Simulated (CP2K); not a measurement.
# CH3BFNO (SMILES NC1(F)BO1): AM1

Aim: the vertical singlet–triplet gap of CH3BFNO at AM1, from 2 runs. 

The calculation is run with CP2K 2026.2.

2 further runs of the same task are left out: 1 that didn't finish, 1 set aside as unsound or not needed.

## 1. The system as given

The species is CH3BFNO (8 atoms), meant as a singlet with charge 0. As SMILES, `NC1(F)BO1`. The shape is that of a PBE0-D4/def2-TZVP optimisation. This is one conformer, not always the lowest.

Bond lengths: N1–C2 1.387 Å, C2–F3 1.372 Å, C2–B4 1.510 Å, C2–O5 1.462 Å, B4–O5 1.335 Å, N1–H6 1.009 Å, N1–H7 1.013 Å, B4–H8 1.182 Å. Some angles: N1–C2–F3 113.8°, N1–C2–B4 127.1°, N1–C2–O5 115.3°, F3–C2–B4 118.6°, F3–C2–O5 108.3°, B4–C2–O5 53.3°, C2–B4–O5 61.5°, C2–O5–B4 65.2°, C2–N1–H6 112.2°, C2–N1–H7 112.6°.

## 2. Energy and gradient at AM1

The input, run.inp:

```
&FORCE_EVAL
 METHOD QS
 &DFT
  &QS
   METHOD AM1
   EPS_DEFAULT 1.0E-10
   &SE
    &COULOMB
     CUTOFF [angstrom] 50
     RC_RANGE [angstrom] 0
    &END COULOMB
    &EXCHANGE
     CUTOFF [angstrom] 50
     RC_RANGE [angstrom] 0
    &END EXCHANGE
   &END SE
  &END QS
  &POISSON
   PERIODIC NONE
   POISSON_SOLVER ANALYTIC
  &END POISSON
  &SCF
   SCF_GUESS ATOMIC
   EPS_SCF 1.0E-07
   MAX_SCF 100
   &DIAGONALIZATION
    ALGORITHM STANDARD
   &END DIAGONALIZATION
   &MIXING
    METHOD DIRECT_P_MIXING
    ALPHA 0.4
   &END MIXING
  &END SCF
  ! extra output
  &PRINT
   &MOMENTS
    PERIODIC F
    REFERENCE COM
    MAX_MOMENT 1
   &END MOMENTS
   &MO ON
    ENERGIES T
    OCCUPATION_NUMBERS T
    NDIGITS 6
    &EACH
     QS_SCF 0
    &END EACH
    ADD_LAST NUMERIC
   &END MO
   &HIRSHFELD OFF
   &END HIRSHFELD
  &END PRINT
 &END DFT
 &SUBSYS
  ! vacuum box
  &CELL
   ABC 10.8 12.3 10.7
   PERIODIC NONE
  &END CELL
  &COORD
   N      5.015300     7.499150     5.832800
   C      5.500400     6.289550     5.358600
   F      5.568400     6.218050     3.989900
   B      5.783900     5.043550     6.163300
   O      6.793200     5.877750     5.903500
   H      4.006800     7.520850     5.859600
   H      5.371000     8.292350     5.312000
   H      5.623500     4.007650     6.710100
  &END COORD
 &END SUBSYS
 &PRINT
  &FORCES ON
  &END FORCES
 &END PRINT
&END FORCE_EVAL

&GLOBAL
 PROJECT run
 RUN_TYPE ENERGY_FORCE
 PRINT_LEVEL MEDIUM
&END GLOBAL
```

Command:

```bash
OMP_NUM_THREADS=1 cp2k.psmp -i run.inp > run.out 2>&1
```

Log (excerpt; [...] marks lines left out):

```text
CP2K| version string:                                       CP2K version 2026.2
[...]
 GLOBAL| Method name                                                        CP2K
[...]
 GLOBAL| Run type                                                   ENERGY_FORCE
[...]
                             - Atoms:                                          8
[...]
                             - Spherical basis functions:                     23
[...]
 Number of electrons:                                                         28
[...]
     1 P_Mix/Diag. 0.40E+00    0.0     0.82498017       -39.0567122441 -3.91E+01
[...]
    20 DIIS/Diag.  0.47E-07    0.0     0.00000008       -45.9505418183 -1.42E-13
  *** SCF run converged in    20 steps ***
  Core-core repulsion energy [eV]:                           2113.57879550642838
  Core Hamiltonian energy [eV]:                             -2057.59870100333637
  Two-electron integral energy [eV]:                        -2612.71585267670616
  Electronic energy [eV]:                                   -3363.95662734168945
  Total energy [eV]:                                        -1250.37783183526108
  Atomic reference energy [eV]:                              1247.89526854037376
  Heat of formation [kcal/mol]:                               -57.24927414331230
[...]
 SE_DIPOLE| Moment [Debye]          1.93030614       0.76889939      -0.62798938
 SE_DIPOLE| Derivative [a.u.]       0.00000000       0.00000000       0.00000000
 ENERGY| Total FORCE_EVAL ( QS ) energy [hartree]            -45.950541818327835
 FORCES| Atomic forces [hartree/bohr]
 FORCES|   Atom     x               y               z               |f|
 FORCES|      1 -2.25887695E-02  4.79067533E-02  1.56345975E-02   5.52245430E-02
 FORCES|      2 -2.59145918E-02  1.02835074E-02 -4.03017335E-02   4.90055743E-02
 FORCES|      3  8.16669493E-03 -8.08486334E-03 -1.10502301E-02   1.59426317E-02
 FORCES|      4  8.66093257E-03 -4.35081604E-02  3.02098046E-02   5.36712592E-02
 FORCES|      5  2.91271097E-02 -5.60623954E-03  2.00052486E-03   2.97291195E-02
 FORCES|      6  8.17714795E-03 -1.55273713E-03  1.23213352E-04   8.32417700E-03
 FORCES|      7 -2.71533557E-03 -6.20909933E-03  7.16802841E-03   9.86441043E-03
 FORCES|      8 -2.91318841E-03  6.77083910E-03 -3.78420508E-03   8.28559816E-03
 FORCES| Sum    -8.04911693E-16  8.88178420E-16 -1.12410081E-15
 FORCES| Total atomic force                                       1.64327307E-15
[...]
```

Wall time 0.4 s (1 thread of Arm Neoverse N1, shared host); peak memory 0.14 GiB.

## 3. The triplet, same level

The input, run.inp:

```
&GLOBAL
 PROJECT run
 RUN_TYPE ENERGY_FORCE
 PRINT_LEVEL MEDIUM
&END
&FORCE_EVAL
 METHOD QS
 &DFT
  MULTIPLICITY 3
  UKS T
  &QS
   METHOD AM1
   EPS_DEFAULT 1.0E-10
   &SE
    &COULOMB
     CUTOFF [angstrom] 50
     RC_RANGE [angstrom] 0
    &END
    &EXCHANGE
     CUTOFF [angstrom] 50
     RC_RANGE [angstrom] 0
    &END
   &END
  &END
  &POISSON
   PERIODIC NONE
   POISSON_SOLVER ANALYTIC
  &END
  &SCF
   SCF_GUESS ATOMIC
   EPS_SCF 1.0E-07
   MAX_SCF 80
   ADDED_MOS 2
   &DIAGONALIZATION
    ALGORITHM STANDARD
   &END
   &MIXING
    METHOD DIRECT_P_MIXING
    ALPHA 0.4
   &END
  &END
  &PRINT
   &MOMENTS
    PERIODIC F
    REFERENCE COM
    MAX_MOMENT 1
   &END
   &MO ON
    ENERGIES T
    OCCUPATION_NUMBERS T
    NDIGITS 6
    &EACH
     QS_SCF 0
    &END
    ADD_LAST NUMERIC
   &END
   &HIRSHFELD OFF
   &END
  &END
 &END
 &SUBSYS
  &CELL
   ABC 10.8 12.3 10.7
   PERIODIC NONE
  &END
  &COORD
   N      5.015300     7.499150     5.832800
   C      5.500400     6.289550     5.358600
   F      5.568400     6.218050     3.989900
   B      5.783900     5.043550     6.163300
   O      6.793200     5.877750     5.903500
   H      4.006800     7.520850     5.859600
   H      5.371000     8.292350     5.312000
   H      5.623500     4.007650     6.710100
  &END
 &END
 &PRINT
  &FORCES ON
  &END
 &END
&END
```

Command:

```bash
OMP_NUM_THREADS=1 cp2k.psmp run.inp > run.out
```

Log (excerpt; [...] marks lines left out):

```text
CP2K| version string:                                       CP2K version 2026.2
[...]
 GLOBAL| Method name                                                        CP2K
[...]
 GLOBAL| Run type                                                   ENERGY_FORCE
[...]
                             - Atoms:                                          8
[...]
                             - Spherical basis functions:                     23
[...]
 Number of electrons:                                                         15
[...]
     1 P_Mix/Diag. 0.40E+00    0.0     0.41929129       -39.0567122441 -3.91E+01
[...]
    31 DIIS/Diag.  0.83E-07    0.0     0.00000008       -45.8174569847 -2.34E-13
  *** SCF run converged in    31 steps ***
  Core-core repulsion energy [eV]:                           2113.57879550642838
  Core Hamiltonian energy [eV]:                             -2045.08764186295980
  Two-electron integral energy [eV]:                        -2630.49512597272906
  Electronic energy [eV]:                                   -3360.33520484932433
  Total energy [eV]:                                        -1246.75640934289595
  Atomic reference energy [eV]:                              1247.89526854037376
  Heat of formation [kcal/mol]:                                26.26271907802557
[...]
 ENERGY| Total FORCE_EVAL ( QS ) energy [hartree]            -45.817456984735657
 FORCES| Atomic forces [hartree/bohr]
 FORCES|   Atom     x               y               z               |f|
 FORCES|      1 -2.80697534E-02  3.48415492E-02  1.38009094E-02   4.68221071E-02
 FORCES|      2  1.25042013E-02  1.42787092E-01 -1.26518842E-01   1.91184534E-01
 FORCES|      3  2.30071688E-03 -1.35852827E-02  1.73900910E-02   2.21871239E-02
 FORCES|      4  3.65594484E-02 -1.37001025E-01  8.86643185E-02   1.67234074E-01
 FORCES|      5 -2.89986120E-02 -9.34175455E-03 -9.50731560E-03   3.19151520E-02
 FORCES|      6  6.86292903E-03 -8.66715939E-04  3.29049166E-03   7.66017798E-03
 FORCES|      7 -2.72872692E-03 -4.72880851E-03  4.58787316E-03   7.13135055E-03
 FORCES|      8  1.56979686E-03 -1.21050547E-02  8.29247393E-03   1.47567522E-02
 FORCES| Sum    -2.74086309E-16 -8.32667268E-16 -2.63677968E-16
 FORCES| Total atomic force                                       9.15414745E-16
[...]
```

Run time: 0.46 s. Hardware: 1 thread of Arm Neoverse N1, shared host; peak memory 0.14 GiB.

## 4. Results

At AM1:

```
                                          quantity           value
                             singlet: total energy    -45.95054 Eh
                            singlet: dipole moment          2.17 D
                              singlet: HOMO energy       -10.62 eV
singlet: heat of formation at this unrelaxed shape  -57.2 kcal/mol
                 singlet: largest force on an atom      2.840 eV/Å
                             triplet: total energy    -45.81746 Eh
                            triplet: dipole moment          2.16 D
       triplet: HOMO energy (highest over α and β)        -7.29 eV
        triplet: LUMO energy (lowest over α and β)        -2.44 eV
triplet: heat of formation at this unrelaxed shape   26.3 kcal/mol
                 triplet: largest force on an atom      9.831 eV/Å
  vertical energy of the triplet above the singlet        3.621 eV
```

What this shows: At this shape the triplet lies 3.62 eV (349 kJ/mol) above the singlet. The largest force (singlet) is 2.84 eV/Å: the shape isn't a stationary point for this species at this level.
